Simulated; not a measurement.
# Si4O8 sheet: relaxing the atoms and phonons

The task, for Si4O8 sheet: 2 runs in a chain (relaxing the atoms and phonons).

Computed with an electronic-structure code (DFT PBE, scalar-relativistic, plane waves, PAW, unless a step's input says otherwise).

## Step 1: The system as given

Symmetry: P6/mmm, No. 191, hexagonal system. Conventional cell: a = 5.320 Å, b = 5.320 Å, c = 18.000 Å, α = 90.00°, β = 90.00°, γ = 120.00°. Around Si (site symmetry 3m) lie 4 O at 1.61 to 1.62 Å. O (site symmetry -6m2) is surrounded by 2 Si at 1.62 Å. Around O (site symmetry 2mm) lie 2 Si at 1.61 Å.

Coordinates:

```
Si O
1.0
     5.32000    0.00000    0.00000
    -2.66000    4.60726    0.00000
     0.00000    0.00000   18.00000
Si O
4 8
Direct
  0.33333 0.66667 0.59000
  0.33333 0.66667 0.41000
  0.66667 0.33333 0.59000
  0.66667 0.33333 0.41000
  0.33333 0.66667 0.50000
  0.66667 0.33333 0.50000
  0.50000 0.00000 0.61722
  0.50000 0.00000 0.38278
  0.00000 0.50000 0.61722
  0.00000 0.50000 0.38278
  0.50000 0.50000 0.61722
  0.50000 0.50000 0.38278
```

## Step 2: Relaxing the atoms: Si4O8 sheet, no spin

The input, input.yaml:

```yaml
crystal:
  lattice:
    - [5.32, 0.0, 0.0]
    - [-2.66, 4.607255, 0.0]
    - [0.0, 0.0, 18.0]
  atoms:
    - { symbol: Si, position: [0.333333, 0.666667, 0.59] }
    - { symbol: Si, position: [0.333333, 0.666667, 0.41] }
    - { symbol: O, position: [0.333333, 0.666667, 0.5] }
    - { symbol: Si, position: [0.666667, 0.333333, 0.59] }
    - { symbol: Si, position: [0.666667, 0.333333, 0.41] }
    - { symbol: O, position: [0.666667, 0.333333, 0.5] }
    - { symbol: O, position: [0.5, 0.0, 0.617222] }
    - { symbol: O, position: [0.5, 0.0, 0.382778] }
    - { symbol: O, position: [0.0, 0.5, 0.617222] }
    - { symbol: O, position: [0.0, 0.5, 0.382778] }
    - { symbol: O, position: [0.5, 0.5, 0.617222] }
    - { symbol: O, position: [0.5, 0.5, 0.382778] }
scf:
  occupations: { method: fixed }
output:
  forces: true
  write_density: true
  write_potential: true
  elf: true
  volumetric_format: npy
hamiltonian:
  xc: pbe
kpoints:
  mp_grid: { grid: [4, 4, 1] }
relax:
  f_tol: 0.005
  max_steps: 80
```

Started as:

```console
> dft run input.yaml --threads 4 --pin off --max-ram 7168MiB --backend cpu --events-out ev --progress --plain --runs-dir out
```

The program printed:

```text
Warning: the atoms were moved onto the symmetric positions of the space group found under crystal.symmetry.tolerance 1.0e-5 (fractional; no operation is sought that the atoms, as they stand in a round, miss by more than twice it, and no atom is moved by as much as it), and the run uses the moved positions. Before a round's move an operation carried an atom to 5.32e-6 Å from where it should land, the largest such distance. Atom 0 (counting from 0) moved farthest, by 3.07e-6 Å; the longest move in fractions of the cell, of whichever atom, is 0.04 of the tolerance, in 1 round. To run the atoms as typed, lower crystal.symmetry.tolerance until the operations that they miss are no longer found, or set crystal.symmetry.detect: false (a key that needs symmetry detection or time reversal refuses this as the deck is read). The positions used, in the order of the run's atom list: position: [0.3333333333333333, 0.6666666666666666, 0.59]; position: [0.3333333333333333, 0.6666666666666666, 0.41]; position: [0.3333333333333333, 0.6666666666666666, 0.5]; position: [0.6666666666666666, 0.3333333333333333, 0.59]; position: [0.6666666666666666, 0.3333333333333333, 0.41]; position: [0.6666666666666666, 0.3333333333333333, 0.5]; position: [0.5, 0.0, 0.617222]; position: [0.5, 0.0, 0.382778]; position: [0.0, 0.5, 0.617222]; position: [0.0, 0.5, 0.382778]; position: [0.5, 0.5, 0.617222]; position: [0.5, 0.5, 0.382778]; The lattice was moved too: crystal.lattice keeps the space group found at crystal.symmetry.tolerance 1.0e-5 only nearly: the operation that it misses by the most changes a squared length by the fraction 5.57e-8. The run uses the lattice that is a stretch of the typed one, with no rotation, onto the one that keeps every operation to a double's rounding (on a very oblique basis the stretch itself rounds by more); the deck's lattice vector that moved farthest moved by 8.55e-8 Å. To run the lattice as typed, set crystal.symmetry.tolerance under 5.56e-8, the least fraction by which an operation that the lattice misses changes a squared length (the same key also sets how far an atom may lie from its image, so lowering it can lose operations that the atoms keep only within it), or set crystal.symmetry.detect: false, as for the atoms. crystal.lattice made exact, in Å and degrees: [[5.31999991447525, 0.0, 0.0], [-2.659999957237625, 4.607255074066607, 0.0], [0.0, 0.0, 18.0]]. Pasted over the deck's crystal.lattice, beside positions in fractional coordinates, it runs the same cell (given as lengths and angles, that cell in the form's own orientation, a rigid turn of the misfit's size from the one run here, for which a checkpoint.post_process_only pass over this run's state can be refused: where this run relaxes nothing, give such a pass this deck's own crystal.lattice, as typed; behind a relaxation, as crystal.lattice, the state's own cell, identity.cell in its checkpoint.json), and a matrix so pasted ends this notice, except on a very skew basis of the lattice, where the rounding of the pasted numbers themselves can read as a misfit: the cell is then moved again, and that move is told again. The lattice as run is in this notice's lattice.as_run_ang field (Run.prep()["deck_notices"] in Python, the deck_notice line of an events file, deck_notices of dft run --dry-run=json, or deck_notices in record.json in the deck's checkpoint.write directory).
Warning: RAYON_NUM_THREADS=4 ignored (pool sized by the plan → 4); use --threads N
Engine: dft, x86_64-unknown-linux-gnu
Pseudopotentials: kind: paw
Pseudopotential: Si, paw, valence charge 4, recommended cutoff 420 eV (normal), Si.paw
Pseudopotential: O, paw, valence charge 6, recommended cutoff 420 eV (normal), O.paw
Functional definition: PBE
  parameter kappa = 0.804
  parameter beta = 0.06672455060314922
  exchange = pbe_x(kappa = kappa, mu = beta*pi^2/3)
  correlation = pbe_c(beta = beta)
Crystal: 12 atoms, lattice volume = 441.191 Å³
Basis set: ecut = 420 eV, 8575 PW (Γ), exchange–correlation on 72×72×250 points (8 copies of the dense FFT grid, shifted against one another)
Bands: 44, of which v1, the nominal top of the filled ones, is band 32 counted from 1 (31 counted from 0)
Symmetry: 24 space group operations
Space group: P6/mmm (ITA 191), of the structure as read, at distance tolerance 7.6e-5 Å
k-points: 4 of 16
Non-local potential: Si, projectors of the file, l = 0: 2, l = 1: 2, l = 2: 2
Non-local potential: O, projectors of the file, l = 0: 2, l = 1: 2, l = 2: 1
PAW form: soft (Blöchl's): semilocal exchange-correlation on the pseudo side does not see the compensation charge
PAW one-centre angular grid: Si, 110 points (default); XC on 64 Gauss nodes
PAW one-centre angular grid: O, 110 points (default); XC on 64 Gauss nodes
Initial density: superposition of atomic densities (neutral atoms: chi_scale 0, normalization atom), corrected by the library's trained network
Initial wavefunctions: pseudopotential atomic-orbital guess
Functional: x = pbe(κ = 0.804, μ = 0.2195149727645171), c = pbe(β = 0.06672455060314922)
SCF iter   1: F=—  HF=-7095.975839 eV  |F-HF|=—  |Δ(HF+E_count)|=         —  Δρ=1.70e-3  dr2=2.06e-2  ethr=1.77e-3  ⟨swp⟩=5.0  Hψ=789  notcnv=0  defer=33
preconditioner: auto → Resta (q_TF=auto, 1.978 Å⁻¹)  ε∞=1.8  [insulator: Δε(μ)=5.775 eV  Ē_g=16.031 eV  n_scr=64 (ndim 8)  ℏωp=14.1 eV  f_vac=0.647  ε∞_Penn≈1.8  vacuum switching on, ρ_ref=1.9e-2 e/Å³]
SCF iter   2: F=—  HF=-7095.974006 eV  |F-HF|=—  |Δ(HF+E_count)|=   1.83e-3  Δρ=9.38e-4  dr2=2.56e-3  ethr=3.23e-5  ⟨swp⟩=3.2  Hψ=321  notcnv=0  defer=40
SCF iter   3: F=—  HF=-7095.974448 eV  |F-HF|=—  |Δ(HF+E_count)|=   4.41e-4  Δρ=3.60e-4  dr2=5.36e-4  ethr=4.01e-6  ⟨swp⟩=2.8  Hψ=274  notcnv=0  defer=40
SCF iter   4: F=—  HF=-7095.974929 eV  |F-HF|=—  |Δ(HF+E_count)|=   4.81e-4  Δρ=1.09e-4  dr2=4.28e-5  ethr=8.38e-7  ⟨swp⟩=3.0  Hψ=276  notcnv=0  defer=40
SCF iter   5: F=—  HF=-7095.974977 eV  |F-HF|=—  |Δ(HF+E_count)|=   4.84e-5  Δρ=3.19e-5  dr2=2.98e-6  ethr=6.68e-8  ⟨swp⟩=3.0  Hψ=264  notcnv=0  defer=40
SCF iter   6: F=-7095.974980 eV  HF=-7095.974978 eV  |F-HF|=1.76e-6  |Δ(HF+E_count)|=   6.37e-7  Δρ=8.05e-6  dr2=1.53e-7  ethr=9.77e-10  ⟨swp⟩=11.0  Hψ=1302  notcnv=0
SCF 1 converged in 6 iterations: F = -7095.974980 eV  dr2 = 1.53e-7
relax step   1: F+E_penalty+E_count = -7095.97497967 eV  Δ(F+E_penalty+E_count) = +0.000e0 eV  max|allowed force component| = 9.773e-1 eV/Å  Δτ_max = 0.0000 Å  (6 SCF iters, dr2 threshold 6.25e-7 eV, accepted)
Initial density: handed on by an earlier stage of this run
Initial wavefunctions: those handed on with the density
iter 1 solved again at ethr=2.42e-5 eV; its pass at ethr=3.10e-3 eV (dr2=1.55e-2 eV) is discarded
SCF iter   1: F=—  HF=-7096.044352 eV  |F-HF|=—  |Δ(HF+E_count)|=         —  Δρ=1.77e-3  dr2=1.77e-2  ethr=2.42e-5  ⟨swp⟩=2.2  Hψ=542  notcnv=0  defer=40
preconditioner: auto → Resta (q_TF=auto, 1.978 Å⁻¹)  ε∞=1.8  [insulator: Δε(μ)=5.693 eV  Ē_g=15.993 eV  n_scr=64 (ndim 8)  ℏωp=14.1 eV  f_vac=0.646  ε∞_Penn≈1.8  vacuum switching on, ρ_ref=1.9e-2 e/Å³]
SCF iter   2: F=—  HF=-7096.038126 eV  |F-HF|=—  |Δ(HF+E_count)|=   6.23e-3  Δρ=6.35e-4  dr2=1.30e-3  ethr=2.42e-5  ⟨swp⟩=3.2  Hψ=257  notcnv=0  defer=40
SCF iter   3: F=—  HF=-7096.037740 eV  |F-HF|=—  |Δ(HF+E_count)|=   3.86e-4  Δρ=2.64e-4  dr2=1.74e-4  ethr=2.03e-6  ⟨swp⟩=2.2  Hψ=272  notcnv=0  defer=40
SCF iter   4: F=-7096.037706 eV  HF=-7096.037706 eV  |F-HF|=6.34e-7  |Δ(HF+E_count)|=   3.49e-5  Δρ=9.22e-5  dr2=1.28e-5  ethr=9.33e-8  ⟨swp⟩=10.0  Hψ=1541  notcnv=0
SCF 2 converged in 4 iterations: F = -7096.037706 eV  dr2 = 1.28e-5
relax step   2: F+E_penalty+E_count = -7096.03770617 eV  Δ(F+E_penalty+E_count) = -6.273e-2 eV  max|allowed force component| = 7.823e-1 eV/Å  Δτ_max = 0.0171 Å  (4 SCF iters, dr2 threshold 5.97e-5 eV, accepted)
SCF iter   1: F=—  HF=-7096.108975 eV  |F-HF|=—  |Δ(HF+E_count)|=         —  Δρ=3.84e-3  dr2=1.28e-1  ethr=1.07e-3  ⟨swp⟩=4.5  Hψ=418  notcnv=0  defer=37
preconditioner: auto → Resta (q_TF=auto, 1.978 Å⁻¹)  ε∞=1.8  [insulator: Δε(μ)=5.476 eV  Ē_g=15.975 eV  n_scr=64 (ndim 8)  ℏωp=14.1 eV  f_vac=0.645  ε∞_Penn≈1.8  vacuum switching on, ρ_ref=1.9e-2 e/Å³]
SCF iter   2: F=—  HF=-7096.060202 eV  |F-HF|=—  |Δ(HF+E_count)|=   4.88e-2  Δρ=1.45e-3  dr2=1.07e-2  ethr=2.01e-4  ⟨swp⟩=3.2  Hψ=299  notcnv=0  defer=40
SCF iter   3: F=—  HF=-7096.056531 eV  |F-HF|=—  |Δ(HF+E_count)|=   3.67e-3  Δρ=3.93e-4  dr2=4.99e-4  ethr=1.67e-5  ⟨swp⟩=3.2  Hψ=271  notcnv=0  defer=40
SCF iter   4: F=—  HF=-7096.056529 eV  |F-HF|=—  |Δ(HF+E_count)|=   2.36e-6  Δρ=2.60e-4  dr2=2.03e-4  ethr=7.79e-7  ⟨swp⟩=2.2  Hψ=301  notcnv=0  defer=40
SCF iter   5: F=-7096.056503 eV  HF=-7096.056509 eV  |F-HF|=5.78e-6  |Δ(HF+E_count)|=   1.97e-5  Δρ=7.35e-5  dr2=1.54e-5  ethr=5.98e-8  ⟨swp⟩=10.5  Hψ=1510  notcnv=0
SCF 3 converged in 5 iterations: F = -7096.056503 eV  dr2 = 1.54e-5
relax step   3: F+E_penalty+E_count = -7096.05650350 eV  Δ(F+E_penalty+E_count) = -1.880e-2 eV  max|allowed force component| = 1.198e0 eV/Å  Δτ_max = 0.0276 Å  (5 SCF iters, dr2 threshold 3.83e-5 eV, accepted)
[... 8 lines left out ...]
relax step   4: F+E_penalty+E_count = -7096.09099017 eV  Δ(F+E_penalty+E_count) = -3.449e-2 eV  max|allowed force component| = 2.438e-1 eV/Å  Δτ_max = 0.0394 Å  (5 SCF iters, dr2 threshold 1.00e-4 eV, accepted)
[... 9 lines left out ...]
relax step   5: F+E_penalty+E_count = -7096.10997331 eV  Δ(F+E_penalty+E_count) = -1.898e-2 eV  max|allowed force component| = 4.649e-3 eV/Å  Δτ_max = 0.0240 Å  (6 SCF iters, dr2 threshold 3.72e-6 eV, accepted)
[... 6 lines left out ...]
relax step   6: F+E_penalty+E_count = -7096.10997335 eV  Δ(F+E_penalty+E_count) = -3.327e-8 eV  max|allowed force component| = 5.196e-3 eV/Å  Δτ_max = 0.0000 Å  (3 SCF iters, accepted)
SCF iter   1: F=—  HF=-7096.109469 eV  |F-HF|=—  |Δ(HF+E_count)|=         —  Δρ=1.19e-5  dr2=4.33e-7  ethr=6.93e-9  ⟨swp⟩=2.8  Hψ=380  notcnv=0  defer=39
SCF iter   2: F=—  HF=-7096.109974 eV  |F-HF|=—  |Δ(HF+E_count)|=   5.05e-4  Δρ=6.30e-6  dr2=1.17e-7  ethr=6.76e-10  ⟨swp⟩=3.0  Hψ=346  notcnv=0  defer=39
SCF iter   3: F=-7096.109974 eV  HF=-7096.109974 eV  |F-HF|=1.06e-8  |Δ(HF+E_count)|=   3.03e-9  Δρ=2.58e-6  dr2=2.00e-8  ethr=3.91e-11  ⟨swp⟩=7.5  Hψ=1165  notcnv=0
SCF 7 converged in 3 iterations: F = -7096.109974 eV  dr2 = 2.00e-8
relax step   7: F+E_penalty+E_count = -7096.10997444 eV  Δ(F+E_penalty+E_count) = -1.096e-6 eV  max|allowed force component| = 6.433e-5 eV/Å  Δτ_max = 0.0001 Å  (3 SCF iters, accepted)
NSCF: frozen V_eff on 4 k-points
the band table was solved once a step of the walk had ended and its energy, with any forces and stress, was formed, with the checks that follow a solve (1291 applications of the Hamiltonian). They found nothing against the state; the energy, forces and stress were not computed again (output.eigenvalues in the input reference)
WARN: The output density's exchange-correlation potential varies sharply where the density is thin. Do not read a vacuum level from v_tot or v_xc, or from such a field of the output density. On a cell that repeats whose density bears no net charge and no dipole along the vacuum's axis use v_es (v_loc + v_h of the components); under efield.dipole_correction with no amplitude use v_es + v_field, which holds any external_charges[].barrier, or the levels of the report's work_function block, which leave it out; under a non-zero efield.amplitude the vacuum is tilted and has no level; on a cell that repeats and bears such a dipole with no correction it is tilted too, and efield.dipole_correction with no amplitude gives each side of its ramp a level where efield: is served; in a cell that repeats whose density bears a net charge (total_charge, or a fill off its count) it is curved and has none; of a slab under crystal.periodic whose density bears no net charge use v_es, which has a level on each side, short of where the two are joined; of another it falls or rises all the way out and has none; of a slab beside external_charges read slab_vacuum_level instead, which it has where they leave it neutral. The grid or the basis barely resolves most such structure, and the values can differ between equally converged runs; as a rule a tighter scf.convergence.dr2_threshold does not remove it. Where the density itself ripples (under the LDA too) a higher basis.ecutwfc lessens it. The files hold the spikes' plane waves up to the density's cutoff. Files: v_tot_of_output_density and the like, and their columns of v_z.tsv (output.write_potential); v_xc_of_output_density and the like, and their columns of v_comp_z.tsv (output.write_potential_components). Measured: with its Gaussian average of σ = 0.25 Å subtracted twice, the exchange-correlation potential is over 0.1 eV at 182 of the grid points where the equally averaged density (valence and model cores) is under 1e-3 e/Å³, and 0.831 eV at the most among them, at an averaged density of 9.6e-4 e/Å³. The input density's (outcome.potential() and, of a run that writes arrays, v_tot and v_xc) is over 0.1 eV, so measured, at 210 points of its own thin density, 0.833 eV at the most. See output.write_potential in the manual, Limitations
SCF converged after 3 iterations
Free energy (F): -7096.109974 eV
Harris-Foulkes:  -7096.109974 eV  (|F-HF|=1.06e-8)
Internal energy: -7096.109974 eV  (E = F + TS)
E sigma→0 (E₀):  -7096.109974 eV
Fermi energy:    -4.282735 eV
--- Per-component energies (eV) ---
  E_band       = -720.482314
  E_kinetic    = 1604.514641
  E_local      = -23190.623540  (includes V_loc(G=0)·N_el)
  E_nonlocal   = 478.921589
  E_hartree    = 10819.118404
  E_xc         = -815.193337
  E_vxc        = -945.986158  (∫ρ·V_xc dr)
  E_paw        = -3324.232155  (= ΣΔE_a)
  E_vpaw       = -305.565627  (= ΣTr[D̂ρ^β])
  E_aug_tail   = 0.020648  (compensation charges beyond the density's cutoff)
  E_ewald      = 7331.363776
  E_smearing   = -0.000000  (= −TS)
  E_closure    = -0.000000  (closes the sum)
  Σ components = -7096.109974   (vs F -7096.109974, Δ=0.00e0)
--- Forces (eV/Å), atoms counted from 1 ---
  atom   1  Si     0.00000000     0.00000000    -0.00006433
  atom   2  Si    -0.00000000     0.00000000     0.00006433
  atom   3  O      0.00000000     0.00000000    -0.00000000
  atom   4  Si    -0.00000000    -0.00000000    -0.00006433
  atom   5  Si    -0.00000000    -0.00000000     0.00006433
  atom   6  O      0.00000000    -0.00000000     0.00000000
  atom   7  O      0.00000000     0.00000000    -0.00003230
  atom   8  O      0.00000000    -0.00000000     0.00003230
  atom   9  O     -0.00000000    -0.00000000    -0.00003230
  atom  10  O      0.00000000     0.00000000     0.00003230
  atom  11  O      0.00000000    -0.00000000    -0.00003230
  atom  12  O      0.00000000     0.00000000     0.00003230
  max |Σ_I F_I| component: 4.86e-17 eV/Å
--- Band table (eV) ---
  k-point 0: bands = ["-23.7157", "-23.2154", "-22.1476", "-21.7740", "-21.7003", "-21.7003", "-21.6863", "-21.6863", "-13.8538", "-12.9209", "-11.5038", "-9.8209", "-9.5584", "-9.5584", "-9.4164", "-9.4164", "-7.6966", "-7.6966", "-7.2087", "-6.2809", "-6.2809", "-6.2227", "-6.1619", "-6.1619", "-6.0067", "-6.0067", "-5.5621", "-5.5621", "-4.7495", "-4.7495", "-4.2871", "-4.2827", "1.1989", "2.4621", "3.3889", "3.7456", "4.0993", "4.2556", "4.7899", "4.9779", "5.1846", "5.1846", "6.0072", "6.2353"]
  k-point 1: bands = ["-23.5656", "-23.0580", "-22.4518", "-21.9349", "-21.7413", "-21.7050", "-21.6909", "-21.6408", "-13.3953", "-12.4714", "-11.5619", "-9.9230", "-9.8861", "-9.6428", "-9.3832", "-9.2488", "-7.7848", "-7.6859", "-7.2027", "-6.5975", "-6.5670", "-6.2163", "-6.1789", "-6.0991", "-5.9994", "-5.9957", "-5.5627", "-5.5515", "-4.9330", "-4.8184", "-4.6594", "-4.5648", "1.9095", "2.9935", "3.7385", "4.2214", "4.5394", "4.6007", "4.8456", "5.1867", "5.5340", "5.5392", "5.5896", "6.1837"]
  k-point 2: bands = ["-23.3044", "-22.8242", "-22.7842", "-22.2949", "-21.7097", "-21.6954", "-21.6915", "-21.6394", "-12.7264", "-11.8113", "-11.7892", "-10.4600", "-10.0592", "-9.8703", "-9.1766", "-9.0584", "-7.8860", "-7.7503", "-7.2261", "-6.8490", "-6.7613", "-6.2060", "-6.1232", "-6.0414", "-6.0063", "-5.9834", "-5.6244", "-5.4905", "-5.1850", "-5.0402", "-4.9623", "-4.7164", "3.3018", "3.3653", "3.8049", "4.2975", "4.8684", "5.0694", "5.1243", "5.3989", "5.6560", "5.7326", "5.7874", "6.0495"]
  k-point 3: bands = ["-23.3055", "-22.8221", "-22.7859", "-22.2907", "-21.7126", "-21.6981", "-21.6922", "-21.6369", "-12.7099", "-11.8274", "-11.7519", "-10.5530", "-10.0358", "-9.9432", "-9.1244", "-9.0080", "-8.0133", "-7.5359", "-7.2765", "-6.9056", "-6.7732", "-6.0546", "-6.0524", "-6.0153", "-6.0001", "-5.9682", "-5.6653", "-5.4956", "-5.2064", "-5.1265", "-5.0766", "-4.7235", "2.9832", "3.8214", "3.9914", "4.7691", "4.7947", "4.8073", "4.9677", "5.2659", "5.4102", "5.6054", "5.8260", "6.2275"]
--- Relaxed structure (7 steps of the walk, 7 accepted, 0 SCFs on fresh bases) ---
  F+E_penalty+E_count = -7096.10997444 eV   max|allowed force component| = 6.433e-5 eV/Å
  atoms:
    - { symbol: Si, position: [0.3333333333333333, 0.6666666666666666, 0.5902522597272607] }
    - { symbol: Si, position: [0.3333333333333333, 0.6666666666666666, 0.4097477402727392] }
    - { symbol: O, position: [0.3333333333333333, 0.6666666666666666, 0.5] }
    - { symbol: Si, position: [0.6666666666666666, 0.3333333333333333, 0.5902522597272607] }
    - { symbol: Si, position: [0.6666666666666666, 0.3333333333333333, 0.4097477402727392] }
    - { symbol: O, position: [0.6666666666666666, 0.3333333333333333, 0.5] }
    - { symbol: O, position: [0.5, 2.341530252135832e-19, 0.6204609969990865] }
    - { symbol: O, position: [0.5, -2.3415302521358314e-19, 0.37953900300091337] }
    - { symbol: O, position: [-2.7755575615628914e-17, 0.49999999999999994, 0.6204609969990865] }
    - { symbol: O, position: [-2.7755575615628914e-17, 0.49999999999999994, 0.37953900300091337] }
    - { symbol: O, position: [0.5, 0.49999999999999994, 0.6204609969990865] }
    - { symbol: O, position: [0.5, 0.49999999999999994, 0.37953900300091337] }
```

Run time: 14 s. Hardware: 4 threads of Intel Xeon Platinum 8259CL at 2.50GHz (Skylake/Cascade Lake), shared host; peak memory 0.82 GiB.

The steps of the relaxation:

| step | E - E(step 1) (eV/cell) | largest force component (eV/Å) |
| --- | --- | --- |
| 1 | 0.0000 | 0.9773 |
| 2 | -0.0627 | 0.7823 |
| 3 | -0.0815 | 1.1975 |
| 4 | -0.1160 | 0.2438 |
| 5 | -0.1350 | 0.0046 |
| 6 | -0.1350 | 0.0052 |
| 7 | -0.1350 | 0.0001 |

Step 1 is the start.

Density in a lattice plane of the grid's cell (edges 5.32 and 18.00 Å, at 0.333 of the third edge), which holds Si and O.

Values in e/Å³, 12 rows by 6 columns:
```
0.00 0.00 0.00 0.00 0.00 0.00
0.00 0.00 0.00 0.00 0.00 0.00
0.00 0.00 0.00 0.00 0.00 0.00
0.09 0.02 0.09 0.11 0.05 0.11
0.20 0.05 0.20 0.42 0.08 0.42
0.02 0.03 0.02 0.53 7.71 0.53
0.20 0.05 0.20 0.42 0.08 0.42
0.09 0.02 0.09 0.11 0.05 0.11
0.00 0.00 0.00 0.00 0.00 0.00
0.00 0.00 0.00 0.00 0.00 0.00
0.00 0.00 0.00 0.00 0.00 0.00
0.00 0.00 0.00 0.00 0.00 0.00
```
Columns run along the first of these edges and rows up along the second, over one cell in 6 and 12 even steps from the bottom left corner. Atoms in the plane (fractional): Si at (0.67, 0.59), Si at (0.67, 0.41), O at (0.67, 0.50).

ELF in the same plane.

Values, 12 rows by 6 columns:
```
0.00 0.00 0.00 0.00 0.00 0.00
0.00 0.00 0.00 0.00 0.00 0.00
0.01 0.00 0.01 0.00 0.00 0.00
0.53 0.02 0.53 0.33 0.05 0.33
0.53 0.07 0.53 0.52 0.30 0.52
0.01 0.16 0.01 0.73 0.17 0.73
0.53 0.07 0.53 0.52 0.30 0.52
0.53 0.02 0.53 0.33 0.05 0.33
0.01 0.00 0.01 0.00 0.00 0.00
0.00 0.00 0.00 0.00 0.00 0.00
0.00 0.00 0.00 0.00 0.00 0.00
0.00 0.00 0.00 0.00 0.00 0.00
```
Columns run along the first of these edges and rows up along the second, over one cell in 6 and 12 even steps from the bottom left corner. Atoms in the plane (fractional): Si at (0.67, 0.59), Si at (0.67, 0.41), O at (0.67, 0.50).

Both are smooth fields of the valence electrons: close to the nuclei they are not physical.

The highest ELF values outside the cores: 0.87 beside O, off the lines to its neighbours, 0.6 Å from O; 0.85 on the O–Si line, 0.6 Å from O; 0.83 in the shell around O, 0.7 Å from O.

[end of part 1 of 2]
